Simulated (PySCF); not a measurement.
# C2H7AsOSi: core binding energies at several levels of theory

How much do the core binding energies of C2H7AsOSi (`CC(=O)[SiH2][AsH2]`) depend on the level of theory, and what does each level cost?

Programs: PySCF 2.14.0, with density-fitted response routines of our own. Each step states its level of theory. These are calculated values for one molecule in the gas phase, unless marked as measured. Atoms are numbered from 0 throughout.

## 1. The molecule as given

12 atoms, charge 0, multiplicity 1; geometry from: PBE0-D3(BJ)/def2-SVP.

Bonds of the start (Å): C0–C1 1.50, C1–O2 1.21, C1–Si3 1.95, Si3–As4 2.36, C0–H5 1.10, C0–H6 1.10, C0–H7 1.10, Si3–H8 1.50, Si3–H9 1.50, As4–H10 1.53, As4–H11 1.52.

## 2. Core-electron binding energies: SCAN, X2C

The job: settings as JSON, then the geometry in Å.

```
{"job": {"kind": "xps"}, "charge": 0, "multiplicity": 1}
C     -2.039265    -0.318182    -0.044810
C     -0.643770    -0.189470     0.502839
O     -0.334463    -0.617527     1.592565
Si     0.746545     0.682480    -0.547216
As     2.646961     0.480733     0.836005
H     -2.443668     0.678411    -0.286179
H     -2.017955    -0.888070    -0.988309
H     -2.688014    -0.823129     0.684766
H      0.841249     0.038089    -1.896021
H      0.385540     2.120327    -0.759157
H      3.590428     0.861532    -0.305481
H      2.759070    -1.005443     0.514816
```

Method: delta-SCF UKS SCAN, pcX-2 on the ionised atom, pcseg-1 elsewhere, spin-free X2C.

On the command line:

```sh
$ OMP_NUM_THREADS=1 python probes_run.py task.json out
```

The driver reads the jobs from task.json and runs them one after another.

The program printed:

```text
ground state, core basis on atom 0 (C), 153 functions
  cycle   1  E = -2700.97851507  |g| = 6.93e-01
  cycle   2  E = -2700.24998395  |g| = 1.91e+00
  cycle   3  E = -2701.07305459  |g| = 2.04e-01
  cycle   4  E = -2701.08103024  |g| = 9.88e-02
  cycle   5  E = -2701.08328465  |g| = 1.39e-02
  cycle   6  E = -2701.08334428  |g| = 5.98e-03
  cycle   7  E = -2701.08335485  |g| = 1.80e-03
  cycle   8  E = -2701.08335267  |g| = 3.19e-04
  E(ground) = -2701.02444424 Eh
hole in C 1s of atom 0
  cycle   1  E = -2689.82295814  |g| = 1.50e+00
  cycle   2  E = -2687.13483025  |g| = 2.39e+00
  cycle   3  E = -2690.07604085  |g| = 7.23e-01
  cycle   4  E = -2690.18677754  |g| = 6.89e-01
  cycle   5  E = -2690.36886836  |g| = 1.89e-01
  cycle   6  E = -2690.38462582  |g| = 5.92e-02
  cycle   7  E = -2690.38651948  |g| = 1.33e-02
  cycle   8  E = -2690.38663946  |g| = 5.38e-03
  cycle   9  E = -2690.38666106  |g| = 1.57e-03
  cycle  10  E = -2690.38666165  |g| = 7.08e-04
  cycle  11  E = -2690.38666332  |g| = 3.09e-04
  E(ion) = -2690.32641765 Eh   <S^2> = 0.7673   hole on atom = 1.000   binding energy = 291.108 eV
ground state, core basis on atom 1 (C), 153 functions
  cycle   1  E = -2701.08957243  |g| = 5.86e-02
  cycle   2  E = -2701.08954576  |g| = 2.08e-02
  cycle   3  E = -2701.08955112  |g| = 2.05e-02
  cycle   4  E = -2701.08964868  |g| = 8.09e-03
  cycle   5  E = -2701.08966114  |g| = 8.54e-04
  cycle   6  E = -2701.08965951  |g| = 1.94e-04
  E(ground) = -2701.03053003 Eh
hole in C 1s of atom 1
  cycle   1  E = -2689.75178920  |g| = 1.50e+00
  cycle   2  E = -2687.21007729  |g| = 2.45e+00
  cycle   3  E = -2689.98675665  |g| = 7.38e-01
  cycle   4  E = -2689.95685808  |g| = 7.78e-01
  cycle   5  E = -2690.28045563  |g| = 2.85e-01
  cycle   6  E = -2690.31106484  |g| = 1.32e-01
  cycle   7  E = -2690.32363858  |g| = 4.02e-02
  cycle   8  E = -2690.32452537  |g| = 1.40e-02
  cycle   9  E = -2690.32469604  |g| = 5.61e-03
  cycle  10  E = -2690.32474534  |g| = 3.46e-03
  cycle  11  E = -2690.32477044  |g| = 2.86e-03
  cycle  12  E = -2690.32478373  |g| = 1.12e-03
  cycle  13  E = -2690.32478355  |g| = 4.25e-04
  E(ion) = -2690.26390382 Eh   <S^2> = 0.8811   hole on atom = 1.000   binding energy = 292.975 eV
ground state, core basis on atom 2 (O), 153 functions
  cycle   1  E = -2701.11207164  |g| = 9.56e-02
  cycle   2  E = -2701.11095350  |g| = 8.22e-02
  cycle   3  E = -2701.11074329  |g| = 8.93e-02
  cycle   4  E = -2701.11226299  |g| = 8.90e-03
  cycle   5  E = -2701.11228529  |g| = 5.02e-04
  cycle   6  E = -2701.11228387  |g| = 2.21e-04
  E(ground) = -2701.05098252 Eh
hole in O 1s of atom 2
  cycle   1  E = -2680.50202009  |g| = 2.22e+00
  cycle   2  E = -2678.97469927  |g| = 2.43e+00
  cycle   3  E = -2680.85353825  |g| = 8.50e-01
  cycle   4  E = -2680.97232499  |g| = 7.00e-01
  cycle   5  E = -2681.30512591  |g| = 2.27e-01
  cycle   6  E = -2681.34259000  |g| = 7.71e-02
  cycle   7  E = -2681.34552601  |g| = 3.71e-02
  cycle   8  E = -2681.34662327  |g| = 9.80e-03
  cycle   9  E = -2681.34668972  |g| = 3.63e-03
  cycle  10  E = -2681.34670218  |g| = 1.19e-03
  cycle  11  E = -2681.34670439  |g| = 5.49e-04
  cycle  12  E = -2681.34670650  |g| = 2.29e-04
  E(ion) = -2681.28617225 Eh   <S^2> = 0.7672   hole on atom = 1.000   binding energy = 537.828 eV
ground state, core basis on atom 3 (Si), 164 functions
  cycle   1  E = -2701.17639478  |g| = 2.92e-01
  cycle   2  E = -2701.17215868  |g| = 1.60e-01
  cycle   3  E = -2701.16082537  |g| = 2.82e-01
  cycle   4  E = -2701.17717001  |g| = 1.14e-02
  cycle   5  E = -2701.17718871  |g| = 2.88e-03
  cycle   6  E = -2701.17718952  |g| = 8.59e-04
  cycle   7  E = -2701.17719083  |g| = 3.02e-04
  E(ground) = -2701.07604643 Eh
hole in Si 1s of atom 3
  cycle   1  E = -2632.23861638  |g| = 4.35e+00
  cycle   2  E = -2631.71746170  |g| = 2.42e+00
  cycle   3  E = -2632.05728336  |g| = 1.43e+00
  cycle   4  E = -2633.07847031  |g| = 7.54e-01
  cycle   5  E = -2633.23921663  |g| = 3.86e-01
  cycle   6  E = -2633.31319513  |g| = 7.41e-02
  cycle   7  E = -2633.31687390  |g| = 2.11e-02
  cycle   8  E = -2633.31717969  |g| = 7.03e-03
  cycle   9  E = -2633.31721528  |g| = 2.09e-03
  cycle  10  E = -2633.31721720  |g| = 7.81e-04
  cycle  11  E = -2633.31721878  |g| = 3.31e-04
  E(ion) = -2633.22381925 Eh   <S^2> = 0.7530   hole on atom = 1.000   binding energy = 1846.353 eV
hole in Si 2p of atom 3
  cycle   1  E = -2696.89707746  |g| = 1.24e+00
  cycle   2  E = -2696.27469153  |g| = 1.47e+00
  cycle   3  E = -2696.97414197  |g| = 7.24e-01
  cycle   4  E = -2697.20534043  |g| = 2.86e-01
  cycle   5  E = -2697.22930733  |g| = 1.23e-01
  cycle   6  E = -2697.23902563  |g| = 1.79e-02
  cycle   7  E = -2697.23919980  |g| = 7.24e-03
  cycle   8  E = -2697.23923401  |g| = 2.81e-03
  cycle   9  E = -2697.23923637  |g| = 7.78e-04
  cycle  10  E = -2697.23923768  |g| = 4.00e-04
  E(ion) = -2697.14914329 Eh   <S^2> = 0.7539   hole on atom = 1.002   binding energy = 106.856 eV
  2p3/2 = 106.638 eV   2p1/2 = 107.261 eV
```

It took 32 s on 1 thread of Arm Neoverse V1, shared host; peak memory 0.6 GiB.

The holes in one table. −ε is the ground-state orbital energy:

| hole | stands for | environment | ΔSCF (eV; 2p as the shell's mean) | −ε (eV) | ⟨S²⟩ |
| --- | --- | --- | --- | --- | --- |
| C1s on C0 | C0 | methyl carbon α to a carbonyl | 291.11 | 274.1 | 0.767 |
| C1s on C1 | C1 | carbonyl carbon | 292.97 (doubtful) | 276.2 | 0.881 |
| O1s on O2 | O2 | carbonyl oxygen | 537.83 | 516.8 | 0.767 |
| Si1s on Si3 | Si3 | silicon bonded to C, As, 2 H | 1846.35 | 1793.7 | 0.753 |
| Si2p on Si3 | Si3 | silicon bonded to C, As, 2 H | 106.85 | 96.5 | 0.754 |

Doubtful: the ion did not converge, its hole moved, or its ⟨S²⟩ is well above 0.75.

With the spin-orbit splitting: Si3 2p3/2 106.64, 2p1/2 107.26 eV. The table gives each 2p level as the mean over the whole 2p shell (two parts 2p3/2, one part 2p1/2), which differs a little from the single hole in the log.

## 3. Core-electron binding energies: B3LYP, X2C

Same as in step 2 but for these lines:

```diff
@@ -1,2 +1,2 @@
-{"job": {"kind": "xps"}, "charge": 0, "multiplicity": 1}
+{"job": {"kind": "xps", "xc": "B3LYP"}, "charge": 0, "multiplicity": 1}
 C     -2.039265    -0.318182    -0.044810
```

With the program's defaults for keys left out, this is: delta-SCF UKS B3LYP, pcX-2 on the ionised atom, pcseg-1 elsewhere, spin-free X2C.

The program printed:

```text
ground state, core basis on atom 0 (C), 153 functions
  cycle   1  E = -2700.83392826  |g| = 7.60e-01
  cycle   2  E = -2700.22628342  |g| = 1.85e+00
  cycle   3  E = -2700.95394089  |g| = 1.47e-01
  cycle   4  E = -2700.95797854  |g| = 8.03e-02
  cycle   5  E = -2700.95943737  |g| = 1.04e-02
  cycle   6  E = -2700.95946817  |g| = 3.30e-03
  cycle   7  E = -2700.95947119  |g| = 9.03e-04
  cycle   8  E = -2700.95947225  |g| = 2.59e-04
  E(ground) = -2700.96241785 Eh
hole in C 1s of atom 0
  cycle   1  E = -2689.70286866  |g| = 1.51e+00
  cycle   2  E = -2689.03618085  |g| = 1.85e+00
  cycle   3  E = -2690.13869510  |g| = 5.47e-01
  cycle   4  E = -2690.16962176  |g| = 4.79e-01
  cycle   5  E = -2690.25721600  |g| = 3.26e-02
  cycle   6  E = -2690.25765029  |g| = 1.15e-02
  cycle   7  E = -2690.25774467  |g| = 2.66e-03
  cycle   8  E = -2690.25774926  |g| = 9.33e-04
  cycle   9  E = -2690.25775021  |g| = 4.83e-04
  E(ion) = -2690.26060497 Eh   <S^2> = 0.7599   hole on atom = 1.000   binding energy = 291.211 eV
ground state, core basis on atom 1 (C), 153 functions
  cycle   1  E = -2700.96473598  |g| = 4.63e-02
  cycle   2  E = -2700.96447642  |g| = 4.36e-02
  cycle   3  E = -2700.96468307  |g| = 2.98e-02
  cycle   4  E = -2700.96484442  |g| = 6.51e-03
  cycle   5  E = -2700.96485591  |g| = 3.43e-04
  E(ground) = -2700.96779903 Eh
hole in C 1s of atom 1
  cycle   1  E = -2689.63232660  |g| = 1.51e+00
  cycle   2  E = -2687.32588379  |g| = 2.38e+00
  cycle   3  E = -2689.92723091  |g| = 6.62e-01
  cycle   4  E = -2690.09082440  |g| = 5.21e-01
  cycle   5  E = -2690.17439059  |g| = 2.20e-01
  cycle   6  E = -2690.19313858  |g| = 4.43e-02
  cycle   7  E = -2690.19434368  |g| = 9.77e-03
  cycle   8  E = -2690.19446449  |g| = 3.97e-03
  cycle   9  E = -2690.19450804  |g| = 2.67e-03
  cycle  10  E = -2690.19454215  |g| = 1.31e-03
  cycle  11  E = -2690.19454833  |g| = 5.28e-04
  cycle  12  E = -2690.19454932  |g| = 1.39e-04
  E(ion) = -2690.19738883 Eh   <S^2> = 0.7855   hole on atom = 1.000   binding energy = 293.078 eV
ground state, core basis on atom 2 (O), 153 functions
  cycle   1  E = -2700.98714714  |g| = 7.47e-02
  cycle   2  E = -2700.98586635  |g| = 9.31e-02
  cycle   3  E = -2700.98712963  |g| = 4.14e-02
  cycle   4  E = -2700.98743983  |g| = 2.80e-03
  cycle   5  E = -2700.98744121  |g| = 3.40e-04
  E(ground) = -2700.99017495 Eh
hole in O 1s of atom 2
  cycle   1  E = -2680.38969934  |g| = 2.23e+00
  cycle   2  E = -2678.95537939  |g| = 2.41e+00
  cycle   3  E = -2680.82838665  |g| = 7.73e-01
  cycle   4  E = -2681.16955102  |g| = 3.71e-01
  cycle   5  E = -2681.22342914  |g| = 1.02e-01
  cycle   6  E = -2681.22778603  |g| = 2.22e-02
  cycle   7  E = -2681.22811634  |g| = 6.13e-03
  cycle   8  E = -2681.22815986  |g| = 2.14e-03
  cycle   9  E = -2681.22816596  |g| = 7.47e-04
  cycle  10  E = -2681.22816869  |g| = 2.66e-04
  E(ion) = -2681.23089668 Eh   <S^2> = 0.7592   hole on atom = 1.000   binding energy = 537.677 eV
ground state, core basis on atom 3 (Si), 164 functions
  cycle   1  E = -2701.02498051  |g| = 1.66e-01
  cycle   2  E = -2701.02424718  |g| = 7.81e-02
  cycle   3  E = -2701.02295114  |g| = 1.10e-01
  cycle   4  E = -2701.02530999  |g| = 1.09e-02
  cycle   5  E = -2701.02532541  |g| = 1.78e-03
  cycle   6  E = -2701.02532855  |g| = 1.42e-04
  E(ground) = -2701.02799908 Eh
hole in Si 1s of atom 3
  cycle   1  E = -2632.12453896  |g| = 4.39e+00
  cycle   2  E = -2632.01464961  |g| = 2.24e+00
  cycle   3  E = -2632.48329767  |g| = 1.13e+00
  cycle   4  E = -2633.04064075  |g| = 6.64e-01
  cycle   5  E = -2633.18774444  |g| = 2.65e-01
  cycle   6  E = -2633.22241670  |g| = 3.87e-02
  cycle   7  E = -2633.22332875  |g| = 1.20e-02
  cycle   8  E = -2633.22342108  |g| = 2.75e-03
  cycle   9  E = -2633.22342400  |g| = 6.43e-04
  cycle  10  E = -2633.22342543  |g| = 2.67e-04
  E(ion) = -2633.22611622 Eh   <S^2> = 0.7522   hole on atom = 1.000   binding energy = 1844.983 eV
hole in Si 2p of atom 3
  cycle   1  E = -2696.75265965  |g| = 1.23e+00
  cycle   2  E = -2696.44964297  |g| = 1.26e+00
  cycle   3  E = -2696.97083817  |g| = 5.15e-01
  cycle   4  E = -2697.08161896  |g| = 2.17e-01
  cycle   5  E = -2697.09640011  |g| = 7.54e-02
  cycle   6  E = -2697.09984103  |g| = 1.07e-02
  cycle   7  E = -2697.09990555  |g| = 2.61e-03
  cycle   8  E = -2697.09991136  |g| = 8.45e-04
  cycle   9  E = -2697.09991077  |g| = 2.89e-04
  E(ion) = -2697.10260387 Eh   <S^2> = 0.7539   hole on atom = 1.002   binding energy = 106.815 eV
  2p3/2 = 106.593 eV   2p1/2 = 107.212 eV
```

Wall time 47 s (1 thread of Arm Neoverse V1, shared host); peak memory 0.69 GiB.

The holes in one table. −ε is the ground-state orbital energy:

| hole | stands for | environment | ΔSCF (eV; 2p as the shell's mean) | −ε (eV) | ⟨S²⟩ |
| --- | --- | --- | --- | --- | --- |
| C1s on C0 | C0 | methyl carbon α to a carbonyl | 291.21 | 277.4 | 0.760 |
| C1s on C1 | C1 | carbonyl carbon | 293.08 | 279.5 | 0.785 |
| O1s on O2 | O2 | carbonyl oxygen | 537.68 | 521.1 | 0.759 |
| Si1s on Si3 | Si3 | silicon bonded to C, As, 2 H | 1844.98 | 1803.2 | 0.752 |
| Si2p on Si3 | Si3 | silicon bonded to C, As, 2 H | 106.80 | 99.2 | 0.754 |

With the spin-orbit splitting: Si3 2p3/2 106.59, 2p1/2 107.21 eV. The table gives each 2p level as the mean over the whole 2p shell (two parts 2p3/2, one part 2p1/2), which differs a little from the single hole in the log.

## 4. Core holes by ΔSCF: PBE0, X2C

Same as in step 3 but for these lines:

```diff
@@ -1,2 +1,2 @@
-{"job": {"kind": "xps", "xc": "B3LYP"}, "charge": 0, "multiplicity": 1}
+{"job": {"kind": "xps", "xc": "PBE0"}, "charge": 0, "multiplicity": 1}
 C     -2.039265    -0.318182    -0.044810
```

With the program's defaults for keys left out, this is: delta-SCF UKS PBE0, pcX-2 on the ionised atom, pcseg-1 elsewhere, spin-free X2C.

The program printed:

```text
ground state, core basis on atom 0 (C), 153 functions
  cycle   1  E = -2700.19744428  |g| = 7.12e-01
  cycle   2  E = -2699.75736702  |g| = 1.62e+00
  cycle   3  E = -2700.30594499  |g| = 1.14e-01
  cycle   4  E = -2700.30849527  |g| = 5.84e-02
  cycle   5  E = -2700.30927840  |g| = 7.61e-03
  cycle   6  E = -2700.30929622  |g| = 2.50e-03
  cycle   7  E = -2700.30929637  |g| = 6.43e-04
  cycle   8  E = -2700.30929801  |g| = 1.65e-04
  E(ground) = -2700.31194657 Eh
hole in C 1s of atom 0
  cycle   1  E = -2689.07424985  |g| = 1.51e+00
  cycle   2  E = -2688.60223876  |g| = 1.69e+00
  cycle   3  E = -2689.52907234  |g| = 5.01e-01
  cycle   4  E = -2689.56390284  |g| = 4.09e-01
  cycle   5  E = -2689.62785868  |g| = 2.69e-02
  cycle   6  E = -2689.62816647  |g| = 9.57e-03
  cycle   7  E = -2689.62823349  |g| = 2.35e-03
  cycle   8  E = -2689.62823971  |g| = 9.01e-04
  cycle   9  E = -2689.62824042  |g| = 4.33e-04
  E(ion) = -2689.63080649 Eh   <S^2> = 0.7629   hole on atom = 1.000   binding energy = 290.649 eV
ground state, core basis on atom 1 (C), 153 functions
  cycle   1  E = -2700.31537090  |g| = 6.13e-02
  cycle   2  E = -2700.31522078  |g| = 3.63e-02
  cycle   3  E = -2700.31520461  |g| = 3.81e-02
  cycle   4  E = -2700.31547457  |g| = 6.63e-03
  cycle   5  E = -2700.31548383  |g| = 2.68e-04
  E(ground) = -2700.31812946 Eh
hole in C 1s of atom 1
  cycle   1  E = -2689.00154675  |g| = 1.51e+00
  cycle   2  E = -2686.87232738  |g| = 2.27e+00
  cycle   3  E = -2689.30253666  |g| = 6.52e-01
  cycle   4  E = -2689.48194769  |g| = 4.59e-01
  cycle   5  E = -2689.54589202  |g| = 2.06e-01
  cycle   6  E = -2689.56239250  |g| = 3.72e-02
  cycle   7  E = -2689.56327247  |g| = 1.02e-02
  cycle   8  E = -2689.56343830  |g| = 5.23e-03
  cycle   9  E = -2689.56354202  |g| = 3.59e-03
  cycle  10  E = -2689.56362345  |g| = 1.50e-03
  cycle  11  E = -2689.56363251  |g| = 5.04e-04
  cycle  12  E = -2689.56363273  |g| = 1.50e-04
  E(ion) = -2689.56615754 Eh   <S^2> = 0.8063   hole on atom = 1.000   binding energy = 292.576 eV
ground state, core basis on atom 2 (O), 153 functions
  cycle   1  E = -2700.33706774  |g| = 9.59e-02
  cycle   2  E = -2700.33600354  |g| = 8.64e-02
  cycle   3  E = -2700.33669854  |g| = 6.14e-02
  cycle   4  E = -2700.33737683  |g| = 3.31e-03
  cycle   5  E = -2700.33738084  |g| = 3.61e-04
  E(ground) = -2700.33983690 Eh
hole in O 1s of atom 2
  cycle   1  E = -2679.75543668  |g| = 2.23e+00
  cycle   2  E = -2678.44843090  |g| = 2.31e+00
  cycle   3  E = -2680.21836480  |g| = 7.53e-01
  cycle   4  E = -2680.55698240  |g| = 3.19e-01
  cycle   5  E = -2680.59311470  |g| = 9.49e-02
  cycle   6  E = -2680.59645578  |g| = 2.16e-02
  cycle   7  E = -2680.59671778  |g| = 5.47e-03
  cycle   8  E = -2680.59674085  |g| = 1.60e-03
  cycle   9  E = -2680.59674400  |g| = 5.49e-04
  cycle  10  E = -2680.59674401  |g| = 1.84e-04
  E(ion) = -2680.59918115 Eh   <S^2> = 0.7609   hole on atom = 1.000   binding energy = 537.171 eV
ground state, core basis on atom 3 (Si), 164 functions
  cycle   1  E = -2700.37393136  |g| = 2.12e-01
  cycle   2  E = -2700.37267641  |g| = 9.57e-02
  cycle   3  E = -2700.37070112  |g| = 1.38e-01
  cycle   4  E = -2700.37438830  |g| = 7.52e-03
  cycle   5  E = -2700.37439766  |g| = 1.31e-03
  cycle   6  E = -2700.37439988  |g| = 1.37e-04
  E(ground) = -2700.37679876 Eh
hole in Si 1s of atom 3
  cycle   1  E = -2631.50353951  |g| = 4.39e+00
  cycle   2  E = -2631.60071661  |g| = 2.07e+00
  cycle   3  E = -2632.04557574  |g| = 9.91e-01
  cycle   4  E = -2632.46966792  |g| = 5.64e-01
  cycle   5  E = -2632.58009329  |g| = 2.07e-01
  cycle   6  E = -2632.60122490  |g| = 2.70e-02
  cycle   7  E = -2632.60166754  |g| = 8.40e-03
  cycle   8  E = -2632.60171115  |g| = 1.88e-03
  cycle   9  E = -2632.60171331  |g| = 4.91e-04
  E(ion) = -2632.60413459 Eh   <S^2> = 0.7523   hole on atom = 1.000   binding energy = 1844.188 eV
hole in Si 2p of atom 3
  cycle   1  E = -2696.11371368  |g| = 1.23e+00
  cycle   2  E = -2695.92546147  |g| = 1.15e+00
  cycle   3  E = -2696.35847020  |g| = 4.55e-01
  cycle   4  E = -2696.44634016  |g| = 1.85e-01
  cycle   5  E = -2696.45751999  |g| = 6.07e-02
  cycle   6  E = -2696.45971969  |g| = 8.08e-03
  cycle   7  E = -2696.45975598  |g| = 2.06e-03
  cycle   8  E = -2696.45976073  |g| = 7.67e-04
  cycle   9  E = -2696.45976143  |g| = 3.10e-04
  E(ion) = -2696.46218122 Eh   <S^2> = 0.7549   hole on atom = 1.002   binding energy = 106.522 eV
  2p3/2 = 106.301 eV   2p1/2 = 106.916 eV
```

Wall time 46 s (1 thread of Arm Neoverse V1, shared host); peak memory 0.63 GiB.

The holes in one table. −ε is the ground-state orbital energy:

| hole | stands for | environment | ΔSCF (eV; 2p as the shell's mean) | −ε (eV) | ⟨S²⟩ |
| --- | --- | --- | --- | --- | --- |
| C1s on C0 | C0 | methyl carbon α to a carbonyl | 290.65 | 278.7 | 0.763 |
| C1s on C1 | C1 | carbonyl carbon | 292.58 | 280.9 | 0.806 |
| O1s on O2 | O2 | carbonyl oxygen | 537.17 | 523.2 | 0.761 |
| Si1s on Si3 | Si3 | silicon bonded to C, As, 2 H | 1844.19 | 1807.0 | 0.752 |
| Si2p on Si3 | Si3 | silicon bonded to C, As, 2 H | 106.51 | 99.9 | 0.755 |

With the spin-orbit splitting: Si3 2p3/2 106.30, 2p1/2 106.92 eV. The table gives each 2p level as the mean over the whole 2p shell (two parts 2p3/2, one part 2p1/2), which differs a little from the single hole in the log.

[end of part 1 of 3]
